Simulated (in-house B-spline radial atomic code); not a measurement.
# Db⁴⁺: ionisation energy by several methods

Aim: the ionisation energy of Db⁴⁺ by several methods, each as the difference of two self-consistent energies (Db⁴⁺ and the next ion, [Rn] 5f14).

The numbers are computed with in-house B-spline radial atomic code version 1 (non-relativistic, several functionals, spin-polarised, exact exchange averaged over the configuration; spherical all-electron atom at the radial basis limit), except any that are marked as measured or tabulated.

## (1) The system

| Quantity | Value |
| --- | --- |
| element | dubnium (Z = 105) |
| charge | +4 |
| electrons | 101 |
| configuration | [Rn] 5f14 6d1 |
| nucleus | point |

The outer shells:

[Rn] 5f14 6d1
```
[Rn] core
5f [↑↓][↑↓][↑↓][↑↓][↑↓][↑↓][↑↓]
6d [↑ ][  ][  ][  ][  ]
```

Where spins are not typed, each open shell is filled with up spins first.

## (2) LC-ωPBE

Input settings:

```ini
Z = 105
electrons = 101.0
configuration = [Rn] 5f14 6d1
hamiltonian = nr
method = lc_wpbe
spin_polarised = True
exact_exchange = averaged over the configuration
```

Launch:

```console
$ python run_scf.py task.json out
```

task.json lists these runs, among others, and the program works through them in turn.

Results of the run (chosen fields of its result record, rounded):

```text
{
  "status": "converged",
  "scf [iteration, energy, orbital gradient]": [
    [1, -35108.5335035, 1.46],
    [2, -35110.6890047, 0.76],
    [3, -35126.8454081, 0.0885],
    [4, -35126.9381069, 0.0333],
    [5, -35126.9520378, 0.00757],
    [6, -35126.9528549, 0.00128],
    [7, -35126.9528752, 0.000633],
    [8, -35126.9528837, 6.83e-05],
    [9, -35126.9528838, 6.34e-06],
    [10, -35126.9528838, 8.4e-07]
  ],
  "energy [hartree]": {"total": -35126.9528838, "kinetic": 35120.6717298, "nuclear": -83203.3453695, "coulomb": 13495.0631745, "exact_exchange": -22.1876681859, "xc": -517.154750453},
  "orbitals [hartree, bohr; first row names the columns]": [
    ["name", "occ", "eps", "<r>", "<r^2>", "<1/r>", "r_max", "density_at_nucleus", "spin_orbit_zeta"],
    ["1s up", 1.0, -4859.409, 0.014388, 0.00027646, 104.44, 0.0095579, 364700.0, "-"],
    ["1s down", 1.0, -4859.4091, 0.014388, 0.00027646, 104.44, 0.0095579, 364700.0, "-"],
    ["2s up", 1.0, -866.96279, 0.059921, 0.0042031, 24.907, 0.051525, 41431.0, "-"],
    ["2s down", 1.0, -866.96149, 0.059921, 0.0042031, 24.907, 0.051525, 41431.0, "-"],
    ["2p up", 3.0, -842.53138, 0.050452, 0.0030754, 24.959, 0.039814, "-", 116.38],
    ["2p down", 3.0, -842.53041, 0.050452, 0.0030754, 24.959, 0.039814, "-", 116.38],
    ["3s up", 1.0, -229.27686, 0.14768, 0.024819, 9.9251, 0.13811, 9826.6, "-"],
    ["3s down", 1.0, -229.27655, 0.14768, 0.024819, 9.9251, 0.13811, 9826.6, "-"],
    ["3p up", 3.0, -216.9762, 0.13959, 0.022494, 9.8978, 0.12904, "-", 27.034],
    ["3p down", 3.0, -216.97593, 0.13959, 0.022494, 9.8978, 0.12904, "-", 27.034],
    ["3d up", 5.0, -194.01041, 0.1203, 0.016807, 9.8656, 0.10002, "-", 4.6239],
    ["3d down", 5.0, -194.00975, 0.1203, 0.016807, 9.8656, 0.10002, "-", 4.6238],
    ["4s up", 1.0, -63.088912, 0.30781, 0.10643, 4.6174, 0.29608, 2789.1, "-"],
    ["4s down", 1.0, -63.088318, 0.30781, 0.10643, 4.6174, 0.29608, 2789.1, "-"],
    ["4p up", 3.0, -57.141822, 0.30525, 0.10539, 4.5488, 0.29173, "-", 7.4402],
    ["4p down", 3.0, -57.14115, 0.30525, 0.10539, 4.5488, 0.29173, "-", 7.4402],
    ["4d up", 5.0, -45.988973, 0.29732, 0.10126, 4.4175, 0.27778, "-", 1.1819],
    ["4d down", 5.0, -45.988098, 0.29732, 0.10126, 4.4175, 0.27778, "-", 1.1819],
    ["5s up", 1.0, -15.483058, 0.61374, 0.42032, 2.2289, 0.58845, 778.73, "-"],
    ["5s down", 1.0, -15.481615, 0.61376, 0.42034, 2.2288, 0.58847, 778.61, "-"],
    ["5p up", 3.0, -12.982608, 0.63225, 0.44797, 2.1424, 0.60016, "-", 1.9684],
    ["5p down", 3.0, -12.981241, 0.63226, 0.44796, 2.1423, 0.60019, "-", 1.9681],
    ["4f up", 7.0, -30.326448, 0.2769, 0.088402, 4.225, 0.22982, "-", 0.27085],
    ["4f down", 7.0, -30.325638, 0.27689, 0.088401, 4.225, 0.22982, "-", 0.27085],
    ["5d up", 5.0, -8.4948369, 0.68009, 0.52403, 1.9516, 0.62694, "-", 0.27061],
    ["5d down", 5.0, -8.4933553, 0.68001, 0.52384, 1.9516, 0.62697, "-", 0.27061],
    ["6s up", 1.0, -3.550796, 1.3559, 2.0455, 0.95049, 1.2421, 146.37, "-"],
    ["6s down", 1.0, -3.5289761, 1.352, 2.0341, 0.95398, 1.2393, 147.84, "-"],
    ["6p up", 3.0, -2.7759585, 1.4831, 2.456, 0.86195, 1.3377, "-", 0.32057],
    ["6p down", 3.0, -2.7439602, 1.4776, 2.4384, 0.86619, 1.3333, "-", 0.32508],
    ["5f up", 7.0, -2.9742872, 0.84277, 0.83593, 1.5444, 0.69708, "-", 0.039851],
    ["5f down", 7.0, -2.9694825, 0.84057, 0.83069, 1.5473, 0.69693, "-", 0.039992],
    ["6d up", 1.0, -1.6399123, 1.8964, 4.0572, 0.66347, 1.6443, "-", 0.028799]
  ],
  "sum_r [bohr^k]": {"-1": 792.4128, "1": 49.1753, "2": 46.72952},
  "density_at_nucleus [bohr^-3]": 839336.3,
  "spin_density_at_nucleus [bohr^-3]": -1.41774,
  "mass_velocity [hartree]": -10573.31,
  "darwin [hartree]": 7371.839,
  "radius_at_0.001 [bohr]": 3.274,
  "radius_enclosing_fraction [bohr]": {"0.5": 0.3152, "0.9": 1.13, "0.99": 2.143},
  "slater [hartree]": {
    "F0(6p up,6p up)": 0.60662,
    "F2(6p up,6p up)": 0.33528,
    "F0(6p up,6p down)": 0.60774,
    "F2(6p up,6p down)": 0.3358,
    "F0(6p up,6d up)": 0.5266,
    "F2(6p up,6d up)": 0.27422,
    "G1(6p up,6d up)": 0.32912,
    "G3(6p up,6d up)": 0.20761,
    "F0(6p down,6p down)": 0.60887,
    "F2(6p down,6p down)": 0.33633,
    "F0(6p down,6d up)": 0.52725,
    "F2(6p down,6d up)": 0.27403,
    "F0(6d up,6d up)": 0.4753,
    "F2(6d up,6d up)": 0.2589,
    "F4(6d up,6d up)": 0.17515
  },
  "ionisation_energy [hartree]": 1.68481952
}
```

Run time: 2.2 s. Hardware: 1 thread, shared host.

The run also solves the next ion with the same method; the record keeps the difference, ionisation_energy. radius_at_0.001 is where the density falls to 0.001 electrons per bohr³.

Radial density 4πr²n(r) and radial functions P(r) = rR(r):

```tsv
r (bohr)	4πr²n	6p down	6d up
0.00141	15.60	0.0023	0.0000
0.00220	32.17	0.0054	0.0001
0.00344	60.69	0.0123	0.0003
0.00536	98.93	0.0268	0.0009
0.00837	131.2	0.0555	0.0030
0.0131	134.7	0.1042	0.0099
0.0204	130.2	0.1639	0.0289
0.0318	173.7	0.1851	0.0736
0.0496	197.2	0.0702	0.1479
0.0775	177.0	-0.1814	0.1928
0.121	197.0	-0.2122	0.0596
0.189	142.9	0.2260	-0.2217
0.294	138.7	0.2331	-0.1493
0.460	57.51	-0.4654	0.3321
0.717	54.10	-0.0945	0.2071
1.12	19.43	0.8847	-0.5350
1.75	6.479	0.7902	-0.8307
2.73	0.5693	0.2200	-0.4605
4.25	0.01058	0.0164	-0.0937
6.64	1.686e-05	0.0002	-0.0041
```

Clear maxima of the radial density (full grid of the record): 0.011, 0.050, 0.12, 0.24, 0.57 bohr.

## (3) B3LYP

Settings: those of step 2 with these lines changed.

```diff
@@ -4,3 +4,3 @@
 hamiltonian = nr
-method = lc_wpbe
+method = b3lyp
 spin_polarised = True
```

From the record:

```text
{
  "status": "converged",
  "scf [iteration, energy, orbital gradient]": [
    [1, -35110.2818848, 1.43],
    [2, -35111.4132202, 0.789],
    [3, -35128.6053729, 0.0865],
    [4, -35128.7037266, 0.0291],
    [5, -35128.7169548, 0.00821],
    [6, -35128.7181495, 0.00117],
    [7, -35128.7181698, 0.000646],
    [8, -35128.7181802, 4.19e-05],
    [9, -35128.7181803, 1.48e-06],
    [10, -35128.7181803, 1.93e-07]
  ],
  "energy [hartree]": {"total": -35128.7181803, "kinetic": 35122.6225389, "nuclear": -83205.5384293, "coulomb": 13495.4388469, "exact_exchange": -107.023602665, "xc": -434.217534076},
  "orbitals [hartree, bohr; first row names the columns]": [
    ["name", "occ", "eps", "<r>"],
    ["1s up", 1.0, -4865.0292, 0.014389],
    ["1s down", 1.0, -4865.0292, 0.014389],
    ["2s up", 1.0, -869.31643, 0.059919],
    ["2s down", 1.0, -869.31495, 0.059919],
    ["2p up", 3.0, -844.7269, 0.050455],
    ["2p down", 3.0, -844.72564, 0.050455],
    ["3s up", 1.0, -230.37147, 0.14766],
    ["3s down", 1.0, -230.371, 0.14766],
    ["3p up", 3.0, -217.97715, 0.13959],
    ["3p down", 3.0, -217.97673, 0.13959],
    ["3d up", 5.0, -194.85533, 0.12032],
    ["3d down", 5.0, -194.85448, 0.12032],
    ["4s up", 1.0, -63.564874, 0.30768],
    ["4s down", 1.0, -63.56407, 0.30768],
    ["4p up", 3.0, -57.558276, 0.30514],
    ["4p down", 3.0, -57.557368, 0.30514],
    ["4d up", 5.0, -46.300047, 0.29723],
    ["4d down", 5.0, -46.298729, 0.29723],
    ["5s up", 1.0, -15.595551, 0.61363],
    ["5s down", 1.0, -15.593418, 0.61365],
    ["5p up", 3.0, -13.054982, 0.63224],
    ["5p down", 3.0, -13.052788, 0.63224],
    ["4f up", 7.0, -30.490756, 0.27681],
    ["4f down", 7.0, -30.489834, 0.2768],
    ["5d up", 5.0, -8.4910213, 0.68005],
    ["5d down", 5.0, -8.4883923, 0.67998],
    ["6s up", 1.0, -3.4297529, 1.3528],
    ["6s down", 1.0, -3.4065603, 1.3496],
    ["6p up", 3.0, -2.6564307, 1.4846],
    ["6p down", 3.0, -2.6277252, 1.4814],
    ["5f up", 7.0, -2.8744945, 0.84226],
    ["5f down", 7.0, -2.8695909, 0.84045],
    ["6d up", 1.0, -1.5236806, 1.9136]
  ],
  "sum_r [bohr^k]": {"-1": 792.4337, "1": 49.19497, "2": 46.82344},
  "ionisation_energy [hartree]": 1.68915807
}
```

It took 0.37 s on 1 thread, shared host.

## (4) ωB97X

Settings: those of step 3 with these lines changed.

```diff
@@ -4,3 +4,3 @@
 hamiltonian = nr
-method = b3lyp
+method = wb97x
 spin_polarised = True
```

From the record:

```text
{
  "status": "converged",
  "scf [iteration, energy, orbital gradient]": [
    [1, -35110.7355037, 1.47],
    [2, -35113.3264645, 0.755],
    [3, -35129.1306135, 0.0829],
    [4, -35129.2363912, 0.0308],
    [5, -35129.2518306, 0.00762],
    [6, -35129.2526447, 0.00122],
    [7, -35129.2526645, 0.000625],
    [8, -35129.2526726, 0.000125],
    [9, -35129.252673, 2.35e-06],
    [10, -35129.252673, 3.73e-07]
  ],
  "energy [hartree]": {"total": -35129.252673, "kinetic": 35123.2925182, "nuclear": -83207.7780676, "coulomb": 13496.9355466, "exact_exchange": -98.5088886935, "xc": -443.193781589},
  "orbitals [hartree, bohr; first row names the columns]": [
    ["name", "occ", "eps", "<r>"],
    ["1s up", 1.0, -4864.0016, 0.014388],
    ["1s down", 1.0, -4864.0016, 0.014388],
    ["2s up", 1.0, -868.93454, 0.059918],
    ["2s down", 1.0, -868.93306, 0.059918],
    ["2p up", 3.0, -844.33061, 0.050456],
    ["2p down", 3.0, -844.32938, 0.050456],
    ["3s up", 1.0, -230.24559, 0.14766],
    ["3s down", 1.0, -230.2451, 0.14766],
    ["3p up", 3.0, -217.85767, 0.13959],
    ["3p down", 3.0, -217.85722, 0.13959],
    ["3d up", 5.0, -194.77281, 0.12031],
    ["3d down", 5.0, -194.77194, 0.12031],
    ["4s up", 1.0, -63.553514, 0.3077],
    ["4s down", 1.0, -63.552716, 0.3077],
    ["4p up", 3.0, -57.556596, 0.30516],
    ["4p down", 3.0, -57.555695, 0.30516],
    ["4d up", 5.0, -46.324507, 0.29723],
    ["4d down", 5.0, -46.323232, 0.29723],
    ["5s up", 1.0, -15.659857, 0.61372],
    ["5s down", 1.0, -15.658102, 0.61375],
    ["5p up", 3.0, -13.12736, 0.63231],
    ["5p down", 3.0, -13.125658, 0.63233],
    ["4f up", 7.0, -30.550617, 0.27678],
    ["4f down", 7.0, -30.549673, 0.27678],
    ["5d up", 5.0, -8.5808232, 0.68012],
    ["5d down", 5.0, -8.5789177, 0.68006],
    ["6s up", 1.0, -3.5398826, 1.3545],
    ["6s down", 1.0, -3.5164764, 1.3524],
    ["6p up", 3.0, -2.7577018, 1.4825],
    ["6p down", 3.0, -2.7271358, 1.4807],
    ["5f up", 7.0, -2.9803907, 0.8416],
    ["5f down", 7.0, -2.9758761, 0.83967],
    ["6d up", 1.0, -1.6136772, 1.8892]
  ],
  "sum_r [bohr^k]": {"-1": 792.455, "1": 49.15779, "2": 46.66929},
  "ionisation_energy [hartree]": 1.67031431
}
```

Run time: 2 s. Hardware: 1 thread, shared host.

## (5) B97-1

Settings: those of step 4 with these lines changed.

```diff
@@ -4,3 +4,3 @@
 hamiltonian = nr
-method = wb97x
+method = b97_1
 spin_polarised = True
```

From the record:

```text
{
  "status": "converged",
  "scf [iteration, energy, orbital gradient]": [
    [1, -35109.7138435, 1.45],
    [2, -35110.9236514, 0.788],
    [3, -35128.0764205, 0.0877],
    [4, -35128.1736445, 0.0308],
    [5, -35128.1871276, 0.00834],
    [6, -35128.1882619, 0.00122],
    [7, -35128.1882815, 0.000659],
    [8, -35128.1882922, 3.81e-05],
    [9, -35128.1882922, 2.53e-06],
    [10, -35128.1882922, 3.28e-07]
  ],
  "energy [hartree]": {"total": -35128.1882922, "kinetic": 35121.5594291, "nuclear": -83205.2196092, "coulomb": 13496.1825349, "exact_exchange": -112.37347651, "xc": -428.33717047},
  "orbitals [hartree, bohr; first row names the columns]": [
    ["name", "occ", "eps", "<r>"],
    ["1s up", 1.0, -4865.079, 0.014388],
    ["1s down", 1.0, -4865.079, 0.014388],
    ["2s up", 1.0, -869.42975, 0.05992],
    ["2s down", 1.0, -869.42825, 0.05992],
    ["2p up", 3.0, -844.77939, 0.050458],
    ["2p down", 3.0, -844.77809, 0.050458],
    ["3s up", 1.0, -230.44657, 0.14766],
    ["3s down", 1.0, -230.44602, 0.14766],
    ["3p up", 3.0, -218.03328, 0.1396],
    ["3p down", 3.0, -218.03278, 0.1396],
    ["3d up", 5.0, -194.91241, 0.12032],
    ["3d down", 5.0, -194.91149, 0.12032],
    ["4s up", 1.0, -63.595621, 0.30774],
    ["4s down", 1.0, -63.594702, 0.30774],
    ["4p up", 3.0, -57.583931, 0.30521],
    ["4p down", 3.0, -57.58291, 0.30521],
    ["4d up", 5.0, -46.327535, 0.29727],
    ["4d down", 5.0, -46.32611, 0.29727],
    ["5s up", 1.0, -15.600989, 0.6136],
    ["5s down", 1.0, -15.599078, 0.61362],
    ["5p up", 3.0, -13.058348, 0.63226],
    ["5p down", 3.0, -13.0564, 0.63227],
    ["4f up", 7.0, -30.518203, 0.2768],
    ["4f down", 7.0, -30.517214, 0.2768],
    ["5d up", 5.0, -8.4939121, 0.68014],
    ["5d down", 5.0, -8.4915919, 0.68008],
    ["6s up", 1.0, -3.4356962, 1.3513],
    ["6s down", 1.0, -3.4110289, 1.3488],
    ["6p up", 3.0, -2.6588326, 1.4807],
    ["6p down", 3.0, -2.6291802, 1.4801],
    ["5f up", 7.0, -2.875778, 0.84248],
    ["5f down", 7.0, -2.8711066, 0.84061],
    ["6d up", 1.0, -1.5169918, 1.8991]
  ],
  "sum_r [bohr^k]": {"-1": 792.4307, "1": 49.16712, "2": 46.70516},
  "ionisation_energy [hartree]": 1.6799904
}
```

Wall time 0.35 s (1 thread, shared host).

## (6) PBE0

Settings: those of step 5 with these lines changed.

```diff
@@ -4,3 +4,3 @@
 hamiltonian = nr
-method = b97_1
+method = pbe0
 spin_polarised = True
```

From the record:

```text
{
  "status": "converged",
  "scf [iteration, energy, orbital gradient]": [
    [1, -35109.6906083, 1.46],
    [2, -35111.4401787, 0.776],
    [3, -35128.0732235, 0.0902],
    [4, -35128.1758225, 0.031],
    [5, -35128.1892027, 0.00834],
    [6, -35128.1902591, 0.0012],
    [7, -35128.1902849, 0.000711],
    [8, -35128.1902973, 5.45e-05],
    [9, -35128.1902973, 2.77e-06],
    [10, -35128.1902973, 3.5e-07]
  ],
  "energy [hartree]": {"total": -35128.1902973, "kinetic": 35122.0984557, "nuclear": -83205.8612638, "coulomb": 13496.2975875, "exact_exchange": -133.787491702, "xc": -406.937585033},
  "orbitals [hartree, bohr; first row names the columns]": [
    ["name", "occ", "eps", "<r>"],
    ["1s up", 1.0, -4866.4278, 0.014388],
    ["1s down", 1.0, -4866.4279, 0.014388],
    ["2s up", 1.0, -869.92566, 0.059918],
    ["2s down", 1.0, -869.92412, 0.059918],
    ["2p up", 3.0, -845.24041, 0.050457],
    ["2p down", 3.0, -845.23907, 0.050457],
    ["3s up", 1.0, -230.69489, 0.14765],
    ["3s down", 1.0, -230.69444, 0.14765],
    ["3p up", 3.0, -218.26212, 0.13959],
    ["3p down", 3.0, -218.26172, 0.13959],
    ["3d up", 5.0, -195.09835, 0.12033],
    ["3d down", 5.0, -195.09747, 0.12033],
    ["4s up", 1.0, -63.749851, 0.30756],
    ["4s down", 1.0, -63.749053, 0.30756],
    ["4p up", 3.0, -57.72207, 0.30505],
    ["4p down", 3.0, -57.721153, 0.30505],
    ["4d up", 5.0, -46.433487, 0.29716],
    ["4d down", 5.0, -46.432084, 0.29716],
    ["5s up", 1.0, -15.688958, 0.61368],
    ["5s down", 1.0, -15.686828, 0.6137],
    ["5p up", 3.0, -13.13627, 0.63233],
    ["5p down", 3.0, -13.134068, 0.63234],
    ["4f up", 7.0, -30.585475, 0.27675],
    ["4f down", 7.0, -30.584563, 0.27675],
    ["5d up", 5.0, -8.5509507, 0.68019],
    ["5d down", 5.0, -8.548261, 0.68012],
    ["6s up", 1.0, -3.4567409, 1.3533],
    ["6s down", 1.0, -3.4304112, 1.3494],
    ["6p up", 3.0, -2.6747954, 1.4834],
    ["6p down", 3.0, -2.6416484, 1.4791],
    ["5f up", 7.0, -2.9030201, 0.84177],
    ["5f down", 7.0, -2.8979273, 0.83972],
    ["6d up", 1.0, -1.5327801, 1.9044]
  ],
  "sum_r [bohr^k]": {"-1": 792.4368, "1": 49.16709, "2": 46.71524},
  "ionisation_energy [hartree]": 1.68530213
}
```

Run time: 0.42 s. Hardware: 1 thread, shared host.

## (7) The ladder

| method | rung | total energy (hartree) | ΔSCF (eV) | −ε highest (eV) | ΔSCF less tabulated (eV) |
| --- | --- | --- | --- | --- | --- |
| B3LYP | global hybrid | -35128.7182 | 45.964 | 41.461 (6d up) | +2.964 |
| B97-1 | global hybrid | -35128.1883 | 45.715 | 41.279 (6d up) | +2.715 |
| PBE0 | global hybrid | -35128.1903 | 45.859 | 41.709 (6d up) | +2.859 |
| LC-ωPBE | range-separated hybrid | -35126.9529 | 45.846 | 44.624 (6d up) | +2.846 |
| ωB97X | range-separated hybrid | -35129.2527 | 45.452 | 43.910 (6d up) | +2.452 |

**Reading.** Against the tabulated ionisation energy, 43 ± 1.9 eV (tabulated theoretical; NIST Atomic Spectra Database), the best here is ωB97X (+2.452 eV) and the worst B3LYP (+2.964 eV, or 6.9 %). All methods miss on the same side by much the same amount, which points to something that they share. These runs lack relativity altogether, which can outweigh the gaps between the methods, so the nearest may be so by luck. These runs leave out relativity, which matters at this nuclear charge. Open shells are averaged (over orientations, and over spins where the run is restricted), while tables refer to the lowest levels.

Cost against accuracy (CPU time on one thread of a shared host; * marks runs that also wrote radial tables):

| method | CPU time | miss (eV) |
| --- | --- | --- |
| B97-1* | 0.35 s | +2.715 |
| B3LYP* | 0.37 s | +2.964 |
| PBE0 | 0.42 s | +2.859 |
| ωB97X* | 2 s | +2.452 |
| LC-ωPBE* | 2.2 s | +2.846 |
